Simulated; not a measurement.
This script for a short molecular-dynamics run of FGeH2, SMILES [F][GeH2] with the program through its Python package holds a mistake.

`md_fgeh2.py`:
```python
"""A short Born-Oppenheimer trajectory of FGeH2."""

import logging
import sys

import dft
import numpy as np

logging.basicConfig(stream=sys.stdout, format="%(levelname)s:%(name)s:%(message)s")
log = logging.getLogger("run")
log.setLevel(logging.INFO)

BASIS_SET = "def2-SVP"
FUNCTIONAL = "hf"
CUTOFF = 500
N_STEPS = 40
TEMPERATURE_K = 200

system = (
    dft.Crystal.molecule()
    .atom("F", [0.1704, -0.6342, 1.5112])
    .atom("Ge", [0.2764, -0.2129, -0.2087])
    .atom("H", [-1.0884, -0.5166, -0.9454])
    .atom("H", [0.6971, 1.3033, -0.3773])
)

model = (
    system.calculation()
    .basis(gaussian=BASIS_SET)
    .functional(FUNCTIONAL)
    .spin("collinear", total=1)
    .basis(CUTOFF)
)
symbols = [site.symbol for site in system.cartesian_sites]
start = np.array([site.position_ang for site in system.cartesian_sites], dtype=float)
report = model.relax(force_tolerance=0.02, max_steps=30).run().report
end = np.array(report["positions_ang"])
minimum = dft.Crystal.molecule()
for symbol, place in zip(symbols, end):
    minimum = minimum.atom(symbol, place.tolist())

# dynamics from the relaxed geometry
model = (
    minimum.calculation()
    .basis(gaussian=BASIS_SET)
    .functional(FUNCTIONAL)
    .spin("collinear", total=1)
    .basis(CUTOFF)
    .md("nvt_nose_hoover", timestep=0.5, steps=N_STEPS, temperature=TEMPERATURE_K, initial_velocities="maxwell_boltzmann", seed=48, thermostat_time=10)
)
frames = []
result = model.session().plan().execute(on_event=lambda e: frames.append(e["data"]) if e["event"] == "md_step" else None)
log.info("t (fs)   E_pot (eV)      E_kin (eV)   T (K)   d(0-1) (A)")
for f in frames[::2]:
    xyz = np.array(f["positions_ang"])
    log.info(f"{f['time_fs']:6.2f} {f['lagrangian_ev']:14.5f} {f['e_kin_ev']:10.5f} {f['temperature_k']:8.1f} {np.linalg.norm(xyz[0] - xyz[1]):9.4f}")
kept = np.array([f["conserved_ev"] for f in frames])
log.info(f"conserved energy moves by at most {1000 * np.ptp(kept):.3f} meV")
```

```console
$ python md_fgeh2.py
Traceback (most recent call last):
  File "md_fgeh2.py", line 36, in <module>
    report = model.relax(force_tolerance=0.02, max_steps=30).run().report
             ~~~~~~~~~~~~~~~~~~~~~~~~~~~~~~~~~~~~~~~~~~~~~~~~~~~^^
  ...
dft.RefusalError: invalid value for `basis.gaussian`: such a run doesn't read basis.ecutwfc; remove what it names
$ echo $?
1
```
(Library frames cut from the traceback.)

What is wrong, and how is it mended?

The fault: a plane-wave cutoff beside a Gaussian basis. The cap on steps that the faulty run carried goes too. Mended:

```diff
--- before
+++ after
@@ -14,3 +14,2 @@
 FUNCTIONAL = "hf"
-CUTOFF = 500
 N_STEPS = 40
@@ -31,3 +30,2 @@
     .spin("collinear", total=1)
-    .basis(CUTOFF)
 )
@@ -35,3 +33,3 @@
 start = np.array([site.position_ang for site in system.cartesian_sites], dtype=float)
-report = model.relax(force_tolerance=0.02, max_steps=30).run().report
+report = model.relax(force_tolerance=0.02).run().report
 end = np.array(report["positions_ang"])
@@ -47,3 +45,2 @@
     .spin("collinear", total=1)
-    .basis(CUTOFF)
     .md("nvt_nose_hoover", timestep=0.5, steps=N_STEPS, temperature=TEMPERATURE_K, initial_velocities="maxwell_boltzmann", seed=48, thermostat_time=10)
```

After the fix:

`python md_fgeh2.py` gives:
```text
INFO:run:t (fs)   E_pot (eV)      E_kin (eV)   T (K)   d(0-1) (A)
INFO:run:  0.00   -59201.50826    0.05170    200.0    1.7329
INFO:run:  1.00   -59201.50185    0.04535    175.4    1.7304
INFO:run:  2.00   -59201.48610    0.02988    115.6    1.7279
INFO:run:  3.00   -59201.47162    0.01583     61.2    1.7255
INFO:run:  4.00   -59201.46864    0.01321     51.1    1.7232
INFO:run:  5.00   -59201.47814    0.02329     90.1    1.7211
INFO:run:  6.00   -59201.49091    0.03757    145.3    1.7191
INFO:run:  7.00   -59201.49566    0.04496    173.9    1.7173
INFO:run:  8.00   -59201.48756    0.04004    154.9    1.7158
INFO:run:  9.00   -59201.47033    0.02568     99.3    1.7146
INFO:run: 10.00   -59201.45263    0.00983     38.0    1.7137
INFO:run: 11.00   -59201.44306    0.00089      3.5    1.7133
INFO:run: 12.00   -59201.44661    0.00472     18.2    1.7132
INFO:run: 13.00   -59201.46253    0.02282     88.3    1.7136
INFO:run: 14.00   -59201.48321    0.05023    194.3    1.7145
INFO:run: 15.00   -59201.49519    0.07372    285.2    1.7159
INFO:run: 16.00   -59201.48554    0.07687    297.3    1.7177
INFO:run: 17.00   -59201.45441    0.05557    214.9    1.7201
INFO:run: 18.00   -59201.42315    0.02980    115.3    1.7228
INFO:run: 19.00   -59201.42017    0.02981    115.3    1.7258
INFO:run: 20.00   -59201.45090    0.06425    248.5    1.7291
INFO:run:conserved energy moves by at most 1.069 meV
```

Caveats:
- Total energies depend on the basis set; only differences at equal settings carry meaning.
- The trajectory is only some femtoseconds long, so its temperature is not equilibrated; where the script doesn't relax first, it starts from a rough generated geometry.
- The species is open-shell (spin multiplicity 2).
- The temperature counts the internal degrees of freedom alone.
- Wall time of the script: 34 s on 1 thread of Arm Neoverse V1, with other jobs on the host, peak memory 0.19 GiB.

(Lines on the test bed's own set-up are left out of the output.)
